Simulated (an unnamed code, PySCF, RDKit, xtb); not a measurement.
# C2H2Be2O: a search for the lowest isomer

Only the formula C2H2Be2O is given. Aim: find the structure of lowest free energy at 298.15 K, then its properties.

The funnel: GFN2-xTB relaxations, single points with a density functional, relaxations at r2SCAN-D4/def2-SVP, harmonic vibrations, and a last energy at a higher level. All values are calculated.

4 further runs of the same task are left out: 4 set aside as unsound or not needed.

## (1) Candidates

A program enumerates the bonding patterns with one Lewis structure each (two rings at most, one unusual centre or charged pair), with their diastereomers. O–O, O–halogen and N–halogen bonds and N–N–N chains are not drawn. That gives 39 candidates, of which 2 could not be built in three dimensions.

c018 [Be]1[Be][C@H]2O[C@@H]12; c068 [BeH][C@@]12[Be][C@@H]1O2; c071 [Be]1[Be][O]C=[CH]1; c073 [BeH][C]#[C][Be][OH]; c080 [BeH]/[CH]=[C]1\[Be][O]1; c091 [BeH][C]([BeH])=C=O; c109 [BeH][Be][O]C#C; c113 [Be]1[O][C@H]2[Be][C@H]12; c286 [BeH][Be][C]#CO; c296 [BeH][C]#C[O][BeH]; c305 [BeH][C@@H]1[Be][C]1=O; c307 O=C[CH]1[Be][Be]1; c328 [Be]1[O][C@@H]2[Be][C@H]12; c342 [BeH][C]1=C[O][Be]1; c354 [Be]1[CH2][C@]12[Be][O]2; c394 [BeH]/[CH]=[C]1/[Be][O]1; c399 O=[C]1[Be][CH2][Be]1; c419 [BeH][Be][C]1=CO1; c432 [BeH][O][C]1=[CH][Be]1; c470 [Be]1[C@H]2[Be][C@@H]1O2; c478 [Be]1[Be][C@H]2O[C@H]12; c482 C=[C]1[Be][O][Be]1; c494 [Be]1[Be][C]12CO2; c506 O=[C]1[Be][Be][CH2]1; c515 C#[C][Be][Be][OH]; c554 [OH][Be][C]1=[CH][Be]1; c586 O[C]1=[CH][Be][Be]1; c589 [Be]1[CH]=[CH][Be][O]1; c702 [BeH][Be][CH]=C=O; c706 OC=[C]1[Be][Be]1; c778 C=[C]1[Be][Be][O]1; c793 O[C@]12[Be][C@H]1[Be]2; c847 [BeH][C]1=[C](O)[Be]1; c852 [BeH][C]1=[CH][Be][O]1; c885 [BeH][O][Be][C]#C; c929 [BeH][C]1=[C]([BeH])O1; c934 [Be]1[C@H]2[Be][C@H]1O2.

Candidates are built by distance geometry, with a force field where one applies, in up to four conformers (letters a to d). 16 starts with atoms placed at random are added, to find patterns that the rules miss.

## (2) Search with GFN2-xTB

All 57 starts are relaxed the same way. One of them, c055 (atoms placed at random), in full:

Contents of start.xyz:

```xyz
7
c055
C     -0.636420     0.795200    -0.984480
C      0.990960     0.065030     1.013790
Be     0.493500    -1.335220     0.829640
Be     1.273500     0.920170    -1.200570
O      1.392270     1.227240     0.545830
H     -0.249080    -2.168250    -0.305080
H     -1.217080    -0.320720    -1.209950
```

On the command line:

```sh
$ xtb start.xyz --gfn 2 --opt
```

Output (excerpt; [...] marks lines left out):

```text
* xtb version 6.7.1
[...]
          :  # basis functions                  22          :
[...]
          :  # electrons                        20          :
[...]
          :  Hamiltonian                  GFN2-xTB          :
[...]
          :  net charge                          0          :
          :  unpaired electrons                  0          :
[...]
   *** convergence criteria satisfied after 97 iterations ***
[...]
   *** GEOMETRY OPTIMIZATION CONVERGED AFTER 25 ITERATIONS ***
[...]
   *** convergence criteria satisfied after 3 iterations ***
[...]
         ::                     SUMMARY                     ::
         :::::::::::::::::::::::::::::::::::::::::::::::::::::
         :: total energy             -10.650254208648 Eh    ::
         :: gradient norm              0.000588819086 Eh/a0 ::
         :: HOMO-LUMO gap              2.932498248716 eV    ::
         ::.................................................::
         :: SCC energy               -10.770856987622 Eh    ::
         :: -> isotropic ES           -0.035489600093 Eh    ::
         :: -> anisotropic ES          0.006349722728 Eh    ::
         :: -> anisotropic XC         -0.013746811804 Eh    ::
         :: -> dispersion             -0.003016296592 Eh    ::
         :: repulsion energy           0.120602778974 Eh    ::
         :: add. restraining           0.000000000000 Eh    ::
         :: total charge               0.000000000000 e     ::
         :::::::::::::::::::::::::::::::::::::::::::::::::::::
[...]
        10        2.0000           -0.3500616              -9.5257 (HOMO)
        11                         -0.2422943              -6.5932 (LUMO)
[...]
     #   Z          covCN         q      C6AA      α(0)
     1   6          3.127    -0.252    34.607     9.632
     2   6          3.497    -0.044    23.107     7.142
     3   4          2.105     0.487    13.818     8.583
     4   4          2.392     0.536    13.355     8.437
     5   8          1.586    -0.498    22.888     6.456
     6   1          0.887    -0.227    13.100     5.665
     7   1          0.926    -0.002     3.086     2.747
[...]
     #   Z sym  total        # sym  WBO       # sym  WBO       # sym  WBO
 ---------------------------------------------------------------------------
     1   6      3.919 --     2      1.738     7      0.962     4      0.906
                             5      0.157     3      0.154
     2   6      3.821 --     1      1.738     5      1.068     3      0.836
                             4      0.175
     3   4      2.068 --     6      0.940     2      0.836     1      0.154
                             4      0.116
     4   4      2.064 --     1      0.906     5      0.857     2      0.175
                             3      0.116
     5   8      2.110 --     2      1.068     4      0.857     1      0.157
     6   1      0.949 --     3      0.940
     7   1      1.000 --     1      0.962
 ---------------------------------------------------------------------------
[...]
molecular dipole:
                 x           y           z       tot (Debye)
 q only:       -0.341       0.359      -0.505
   full:       -0.249       0.487      -0.493       1.873
molecular quadrupole (traceless):
[...]
          | TOTAL ENERGY              -10.650254208648 Eh   |
          | GRADIENT NORM               0.000588819086 Eh/α |
          | HOMO-LUMO GAP               2.932498248716 eV   |
           -------------------------------------------------
[...]
```

## (3) The minima found

51 of the 57 relaxations converged; 14 ended on a minimum already found. 37 distinct structures remain, the lowest 22 here:

| label | start | SMILES after | spin | energy (kcal/mol) | note |
| --- | --- | --- | --- | --- | --- |
| c547 | random | [BeH][C]#C[O][BeH] | singlet | 0.0 |  |
| c091a | drawn | [O][C][C]1[BeH][BeH]1 ‡ | singlet | 20.7 | bonds changed |
| c847a | drawn and random | [BeH][C]#[C][Be][OH] | singlet | 25.7 | bonds changed |
| c885a | drawn | [CH]1[C]2[BeH]3[O][Be]132 ‡ | singlet | 30.6 | bonds changed |
| c852a | drawn | [BeH]1[O]2[Be]3[CH][C]132 ‡ | singlet | 34.2 | bonds changed |
| c109a | drawn | [BeH][Be][O]C#C | singlet | 35.6 |  |
| c307a | drawn | [BeH]1[O][C]2[CH][Be]12 ‡ | singlet | 38.1 | bonds changed |
| c392 | random | [BeH]1[CH][C]2[O][Be]12 ‡ | singlet | 41.2 |  |
| c589a | drawn | [CH]1[CH][Be]2[O][Be]12 ‡ | singlet | 43.7 | bonds changed |
| c113a | drawn | [Be]1[Be][O]C=[CH]1 | singlet | 48.5 | bonds changed |
| c394a | drawn | [Be]1[C]2[CH][BeH][O]12 ‡ | singlet | 49.3 | bonds changed |
| c646 | random | [C]1[C][BeH]2[OH][Be]12 ‡ | singlet | 50.0 |  |
| c929a | drawn | [BeH]1[C]2[C]3[BeH][O]123 ‡ | singlet | 50.8 | bonds changed |
| c515a | drawn | C#[C][Be][Be][OH] | singlet | 53.4 |  |
| c732 | random | [CH][C][Be]1[Be][OH]1 ‡ | singlet | 59.3 |  |
| c055 | random | [BeH][C]12[CH][Be]1[O]2 ‡ | singlet | 59.7 |  |
| c778a | drawn | C=[C]1[Be][Be][O]1 | singlet | 63.6 |  |
| c305a | drawn | [Be]1[CH][C]12[BeH][O]2 ‡ | singlet | 64.2 | bonds changed |
| c516 | random | [Be]1[BeH][O][CH][C]1 ‡ | singlet | 72.9 |  |
| c080a | drawn | [BeH]/[CH]=[C]1\[Be][O]1 | singlet | 77.1 |  |
| c286a | drawn and random | [BeH][Be][C]#CO | singlet | 80.5 |  |
| c113b | drawn | [Be]1[CH][CH]2[O][Be]12 ‡ | singlet | 80.8 | bonds changed |

‡ marks the bonded skeleton alone, with all bonds drawn single: no Lewis structure was assigned that passes a check against the bond lengths.

## (4) Screening with a density functional

A choice of the minima (the low ones first, few conformers of a pattern, up to a cap) and the lowest that fell apart get a single point at r2SCAN-D4/def2-SVP on the tight-binding geometry, and one at HF/STO-3G for comparison. The lowest singlets are also tried as triplets at the same geometry (label ending in t). The first, c547:

Contents of input.yaml:

```yaml
crystal:
  periodic: [false, false, false]
  atoms:
    - {symbol: C, position_ang: [-0.566099, 0.503366, -0.015434]}
    - {symbol: C, position_ang: [-0.233388, -0.665912, 0.002232]}
    - {symbol: Be, position_ang: [0.490508, -3.218554, 0.048421]}
    - {symbol: Be, position_ang: [-1.014553, 2.082179, -0.051476]}
    - {symbol: O, position_ang: [0.113509, -1.886241, 0.025289]}
    - {symbol: H, position_ang: [-1.363160, 3.311657, -0.073896]}
    - {symbol: H, position_ang: [0.835814, -4.430156, 0.072244]}
basis:
  gaussian:
    orbitals: def2-SVP
total_charge: 0
hamiltonian:
  xc: {name: r2SCAN}
  dispersion: d4
scf:
  lower_state_search: off
```

On the command line:

```sh
$ dft run input.yaml --threads 1 --pin off --max-ram 2610MiB --events-out events.jsonl --progress --plain --runs-dir runs
```

Output (excerpt; [...] marks lines left out):

```text
Warning: RAYON_NUM_THREADS=1 ignored (pool sized by the plan → 1); use --threads N
Functional definition: r2SCAN
  name "r2SCAN"
[...]
843 factors; their error is unknown
[...]
mean field -4948.22078377 eV, -181.8437597789 hartree, gradient 6.6e-6 eV, S^2 0.000000; 0 other end points of the search recorded, 0 dependent functions left out
reference -4948.22080399 eV, -181.8437605221 hartree; 15, 15 occupied and 55, 55 virtual orbitals, 843 factors
Total energy: -4948.25059556 eV, -181.8448553421 hartree
Checks for a lower state left out: stability, starts, cluster_reference, orbital_swaps, neighbouring_geometries, increment
```

Wall time 2.8 s (1 thread of Arm Neoverse N1, shared host).

Relative energies in kcal/mol, each column from its lowest structure that stays in one piece:

| label | SMILES | spin | GFN2-xTB | HF/STO-3G | r2SCAN-D4/def2-SVP |
| --- | --- | --- | --- | --- | --- |
| c847a | [BeH][C]#[C][Be][OH] | singlet | 25.7 | 0.0 | 0.0 |
| c885a | [CH]1[C]2[BeH]3[O][Be]132 ‡ | singlet | 30.6 | 4.2 | 19.4 |
| c091a | [O][C][C]1[BeH][BeH]1 ‡ | singlet | 20.7 | 39.5 | 22.1 |
| c547 | [BeH][C]#C[O][BeH] | singlet | 0.0 | 8.9 | 30.1 |
| c847at | [BeH][C]#[C][Be][OH] | triplet | – | – | 95.4 |
| c885at | [CH]1[C]2[BeH]3[O][Be]132 ‡ | triplet | – | – | 99.9 |
| c091at | [O][C][C]1[BeH][BeH]1 ‡ | triplet | – | – | 115.8 |

‡ marks the bonded skeleton alone, with all bonds drawn single: no Lewis structure was assigned that passes a check against the bond lengths.

## (5) Relaxing the best candidates

3 candidates are relaxed at r2SCAN-D4/def2-SVP (chosen among the lowest in one piece). The first, c847a:

Contents of input.yaml:

```yaml
basis:
  gaussian:
    orbitals: def2-SVP
crystal:
  periodic: [false, false, false]
  atoms:
    - {symbol: C, position_ang: [-0.490230, -0.298814, -1.350378]}
    - {symbol: C, position_ang: [-0.794667, 0.811691, -1.756151]}
    - {symbol: Be, position_ang: [-0.075842, -1.816255, -0.796341]}
    - {symbol: Be, position_ang: [-1.207884, 2.324025, -2.309795]}
    - {symbol: O, position_ang: [0.266759, -3.070479, -0.339181]}
    - {symbol: H, position_ang: [-1.526109, 3.490061, -2.735638]}
    - {symbol: H, position_ang: [0.499427, -3.925208, -0.027607]}
hamiltonian:
  xc: {name: r2SCAN}
  dispersion: d4
relax:
  f_tol: 0.003
scf:
  lower_state_search: "off"
```

On the command line:

```sh
$ dft run input.yaml --threads 1 --pin off --max-ram 2610MiB --events-out events.jsonl --progress --plain --runs-dir runs
```

Output (excerpt; [...] marks lines left out):

```text
Warning: RAYON_NUM_THREADS=1 ignored (pool sized by the plan → 1); use --threads N
[...]
[... 2 set-up lines as earlier in the session ...]
[...]
843 factors; their error is unknown
[...]
mean field -4949.52998433 eV, -181.8918720121 hartree, gradient 1.1e-6 eV, S^2 0.000000; 0 other end points of the search recorded, 0 dependent functions left out
[...]
reference -4949.53000267 eV, -181.8918726863 hartree; 15, 15 occupied and 55, 55 virtual orbitals, 843 factors
relax step   1: F+E_penalty+E_count = -4949.55705233 eV  Δ(F+E_penalty+E_count) = +0.000e0 eV  max|allowed force component| = 2.069e0 eV/Å  Δτ_max = 0.0000 Å  (17 SCF iters, accepted)
[...]
relax step   4: F+E_penalty+E_count = -4949.60893004 eV  Δ(F+E_penalty+E_count) = -4.855e-6 eV  max|allowed force component| = 3.286e-3 eV/Å  Δτ_max = 0.0005 Å  (11 SCF iters, accepted)
[...]
relax step   5: F+E_penalty+E_count = -4949.60893030 eV  Δ(F+E_penalty+E_count) = -2.593e-7 eV  max|allowed force component| = 7.521e-4 eV/Å  Δτ_max = 0.0001 Å  (9 SCF iters, accepted)
Total energy: -4949.60894856 eV, -181.8947738942 hartree
Atom 0 at    -0.486730    -0.313561    -1.345444 Å, force    -0.000665    -0.000135     0.000062 eV/Å
Atom 1 at    -0.795044     0.813574    -1.757129 Å, force     0.000752     0.000022    -0.000229 eV/Å
Atom 2 at    -0.078196    -1.808174    -0.799783 Å, force     0.000176    -0.000065    -0.000014 eV/Å
Atom 3 at    -1.202741     2.306022    -2.302661 Å, force    -0.000197     0.000086     0.000066 eV/Å
Atom 4 at     0.266134    -3.067944    -0.339997 Å, force    -0.000078     0.000190     0.000022 eV/Å
Atom 5 at    -1.533407     3.516835    -2.745357 Å, force    -0.000018    -0.000075     0.000080 eV/Å
Atom 6 at     0.501437    -3.931730    -0.024720 Å, force     0.000031    -0.000023     0.000013 eV/Å
Dipole moment:     0.139492    -0.511500     0.186786 e Å
Checks for a lower state left out: stability, starts, cluster_reference, orbital_swaps, neighbouring_geometries, increment
```

It took 16 s on 1 thread of Arm Neoverse N1, shared host.

Energy change by step (eV): 0.0000, -0.0493, -0.0519, -0.0519, -0.0519.

After the run. Bond lengths: C1–C2 1.239 Å, C1–Be3 1.643 Å, C2–Be4 1.640 Å, Be3–O5 1.385 Å, Be4–H6 1.331 Å, O5–H7 0.949 Å. Angles: C1–C2–Be4 180.0°, C2–C1–Be3 180.0°, C1–Be3–O5 180.0°, C2–Be4–H6 180.0°, Be3–O5–H7 180.0°.

## (6) The relaxed candidates

| label | spin | r2SCAN-D4/def2-SVP (kcal/mol) | r2SCAN-D4/def2-SVP, relaxed (kcal/mol) | time | note |
| --- | --- | --- | --- | --- | --- |
| c885a | singlet | 19.4 | 0.0 | 93 s | rearranged to [BeH][O][Be][C]#C |
| c847a | singlet | 0.0 | 29.3 | 16 s |  |
| c091a | singlet | 22.1 | 45.4 | 31 s | rearranged to [BeH][C]([BeH])=C=O |

c885a: Bond lengths: C1–C2 1.226 Å, C1–Be4 1.633 Å, Be3–O5 1.430 Å, Be4–O5 1.417 Å, Be3–H6 1.332 Å, C2–H7 1.077 Å. Angles: C2–C1–Be4 180.0°, C1–Be4–O5 180.0°, Be3–O5–Be4 180.0°, C1–C2–H7 180.0°, O5–Be3–H6 180.0°.

c847a: Bond lengths: C1–C2 1.239 Å, C1–Be3 1.643 Å, C2–Be4 1.640 Å, Be3–O5 1.385 Å, Be4–H6 1.331 Å, O5–H7 0.949 Å. Angles: C1–C2–Be4 180.0°, C2–C1–Be3 180.0°, C1–Be3–O5 180.0°, C2–Be4–H6 180.0°, Be3–O5–H7 180.0°.

c091a: Bond lengths: C1–C2 1.313 Å, C1–Be3 1.647 Å, C1–Be4 1.647 Å, C2–O5 1.167 Å, Be3–H6 1.333 Å, Be4–H7 1.333 Å. Angles: C1–C2–O5 180.0°, C2–C1–Be3 121.9°, C2–C1–Be4 121.9°, Be3–C1–Be4 116.3°, C1–Be3–H6 177.3°, C1–Be4–H7 177.3°.

## (7) Are they minima? Harmonic frequencies

The lowest few in one piece go on as finalists. Harmonic vibrations at r2SCAN-D4/def2-SVP test each finalist and give the zero-point energy and the thermal terms. The first, c885a:

Contents of input.yaml:

```yaml
crystal:
  periodic: [false, false, false]
  atoms:
    - {symbol: C, position_ang: [0.000000, 0.000000, -1.635433]}
    - {symbol: C, position_ang: [0.000000, 0.000000, -2.860993]}
    - {symbol: Be, position_ang: [0.000000, 0.000000, 2.844892]}
    - {symbol: Be, position_ang: [0.000000, 0.000000, -0.002378]}
    - {symbol: O, position_ang: [0.000000, 0.000000, 1.414866]}
    - {symbol: H, position_ang: [0.000000, 0.000000, 4.176722]}
    - {symbol: H, position_ang: [0.000000, 0.000000, -3.937677]}
basis:
  gaussian:
    orbitals: def2-SVP
hamiltonian:
  xc: {name: r2SCAN}
  dispersion: d4
scf:
  lower_state_search: off
phonons: {}
```

On the command line:

```sh
$ dft run input.yaml --threads 1 --pin off --max-ram 2610MiB --events-out events.jsonl --progress --plain --runs-dir runs
```

Output (excerpt; [...] marks lines left out):

```text
Warning: RAYON_NUM_THREADS=1 ignored (pool sized by the plan → 1); use --threads N
[... 2 set-up lines as earlier in the session ...]
[...]
843 factors; their error is unknown
[...]
mean field -4950.85282488 eV, -181.9404855058 hartree, gradient 1.0e-6 eV, S^2 0.000000; 0 other end points of the search recorded, 0 dependent functions left out
[...]
reference -4950.85284042 eV, -181.9404860769 hartree; 15, 15 occupied and 55, 55 virtual orbitals, 843 factors
[...]
843 factors; their error is unknown
mean field -4950.85280956 eV, -181.9404849426 hartree, gradient 8.1e-7 eV, S^2 0.000000; 0 other end points of the search recorded, 0 dependent functions left out
[...]
reference -4950.85282510 eV, -181.9404855137 hartree; 15, 15 occupied and 55, 55 virtual orbitals, 843 factors
[...]
843 factors; their error is unknown
[...]
Total energy: -4950.88008242 eV, -181.9414872017 hartree
Atom 0 at     0.000000     0.000000    -1.635433 Å, force    -0.000000     0.000000     0.000080 eV/Å
Atom 1 at     0.000000     0.000000    -2.860993 Å, force     0.000000    -0.000000     0.000057 eV/Å
Atom 2 at     0.000000     0.000000     2.844892 Å, force    -0.000000    -0.000000    -0.000233 eV/Å
Atom 3 at     0.000000     0.000000    -0.002378 Å, force    -0.000000    -0.000000    -0.000058 eV/Å
Atom 4 at     0.000000     0.000000     1.414866 Å, force     0.000000     0.000000     0.000161 eV/Å
Atom 5 at     0.000000     0.000000     4.176722 Å, force     0.000000     0.000000     0.000037 eV/Å
Atom 6 at     0.000000     0.000000    -3.937677 Å, force     0.000000    -0.000000    -0.000042 eV/Å
Dipole moment:     0.000000     0.000000    -0.181453 e Å
Vibrations: 83.85 83.85 204.79 204.79 485.19 485.19 509.01 590.63 590.63 741.28 741.28 1131.96 1502.81 2126.78 2213.44 3449.88 cm⁻¹, zero-point energy 0.938892 eV
Checks for a lower state left out: stability, starts, cluster_reference, orbital_swaps, neighbouring_geometries, increment
```

Run time: 1.9 min. Hardware: 1 thread of Arm Neoverse N1, shared host.

## (8) Thermal terms of the finalists

At 298.15 K and 1 atm, ideal gas, rigid rotor and harmonic oscillator:

| label | SMILES | spin | point group | lowest mode (cm⁻¹) | zero-point (kcal/mol) | G − E (kcal/mol) |
| --- | --- | --- | --- | --- | --- | --- |
| c885a | [BeH][O][Be][C]#C | singlet | C∞v | 84 | 21.7 | 4.8 |
| c847a | [BeH][C]#[C][Be][OH] | singlet | C∞v | 95 | 21.0 | 3.4 |
| c091a | [BeH][C]([BeH])=C=O | singlet | C2v | 114 | 19.5 | 1.9 |

## (9) Energies at the top level

Each finalist gets a single point at CCSD(T)/def2-TZVPP.

c885a, CCSD(T)/def2-TZVPP:

Contents of input.yaml:

```yaml
basis:
  gaussian:
    orbitals: def2-TZVPP
crystal:
  periodic: [false, false, false]
  atoms:
    - symbol: C
      position_ang: [0.000000, 0.000000, -1.635433]
    - symbol: C
      position_ang: [0.000000, 0.000000, -2.860993]
    - symbol: Be
      position_ang: [0.000000, 0.000000, 2.844892]
    - symbol: Be
      position_ang: [0.000000, 0.000000, -0.002378]
    - symbol: O
      position_ang: [0.000000, 0.000000, 1.414866]
    - symbol: H
      position_ang: [0.000000, 0.000000, 4.176722]
    - symbol: H
      position_ang: [0.000000, 0.000000, -3.937677]
correlation:
  method: ccsd_t
  frozen_orbitals: {C: 1, Be: 0, O: 1, H: 0}
```

On the command line:

```sh
$ dft run input.yaml --threads 1 --pin off --max-ram 2610MiB --events-out events.jsonl --progress --plain --runs-dir runs
```

Output (excerpt; [...] marks lines left out):

```text
Warning: RAYON_NUM_THREADS=1 ignored (pool sized by the plan → 1); use --threads N
Functional definition: HF
  name "HF"
[...]
1046 factors; integrals over basis functions are off by at most 1.2e-3 eV
[...]
mean field -4930.40908993 eV, -181.1891921037 hartree, gradient 2.0e-6 eV, S^2 0.000000; 0 other end points of the search recorded, 0 dependent functions left out
3 core orbitals not correlated: weight in the atoms' cores, before any rotation towards them, 1.000 or more for the frozen orbitals, at most 0.000 for the correlated occupied ones
reference -4930.40908993 eV, -181.1891921037 hartree; 12, 12 occupied and 144, 144 virtual orbitals, 1046 factors
second order -18.26680043 eV of doubles, -0.00000000 eV of singles
cycle   1  -18.24078493 eV  change    2.6e-2 eV  update   1.1e-1
[...]
cycle   9  -18.86139298 eV  change   -2.1e-5 eV  update   1.7e-5
perturbative correction -0.77953423 eV, -0.0286473547 hartree
Total energy: -4950.05001715 eV, -181.9109828657 hartree
```

Run time: 23 s. Hardware: 1 thread of Arm Neoverse N1, shared host; peak memory 0.77 GiB.

## (10) c847a at CCSD(T)/def2-TZVPP

Contents of input.yaml:

```yaml
crystal:
  periodic: [false, false, false]
  atoms:
    - {symbol: C, position_ang: [0.000000, 0.000000, -0.045380]}
    - {symbol: C, position_ang: [0.000000, 0.000000, -1.284321]}
    - {symbol: Be, position_ang: [0.000000, 0.000000, 1.597336]}
    - {symbol: Be, position_ang: [0.000000, 0.000000, -2.924816]}
    - {symbol: O, position_ang: [0.000000, 0.000000, 2.981889]}
    - {symbol: H, position_ang: [0.000000, 0.000000, -4.255750]}
    - {symbol: H, position_ang: [0.000000, 0.000000, 3.931042]}
basis:
  gaussian: {orbitals: def2-TZVPP}
correlation: {method: ccsd_t, frozen_orbitals: {C: 1, Be: 0, O: 1, H: 0}}
```

On the command line:

```sh
$ dft run input.yaml --threads 1 --pin off --max-ram 2610MiB --events-out events.jsonl --progress --plain --runs-dir runs
```

Output (excerpt; [...] marks lines left out):

```text
Warning: RAYON_NUM_THREADS=1 ignored (pool sized by the plan → 1); use --threads N
[... 2 set-up lines as earlier in the session ...]
[...]
1052 factors; integrals over basis functions are off by at most 1.2e-3 eV
[...]
mean field -4929.03046364 eV, -181.1385285220 hartree, gradient 2.5e-6 eV, S^2 0.000000; 0 other end points of the search recorded, 0 dependent functions left out
3 core orbitals not correlated: weight in the atoms' cores, before any rotation towards them, 1.000 or more for the frozen orbitals, at most 0.000 for the correlated occupied ones
reference -4929.03046364 eV, -181.1385285220 hartree; 12, 12 occupied and 144, 144 virtual orbitals, 1052 factors
second order -18.25190898 eV of doubles, -0.00000000 eV of singles
cycle   1  -18.24097235 eV  change    1.1e-2 eV  update   1.0e-1
[...]
cycle   9  -18.84464023 eV  change   -1.2e-5 eV  update   2.0e-5
perturbative correction -0.79151562 eV, -0.0290876626 hartree
Total energy: -4948.66661949 eV, -181.8601439397 hartree
```

It took 24 s on 1 thread of Arm Neoverse N1, shared host; peak memory 0.77 GiB.

[end of part 1 of 2]
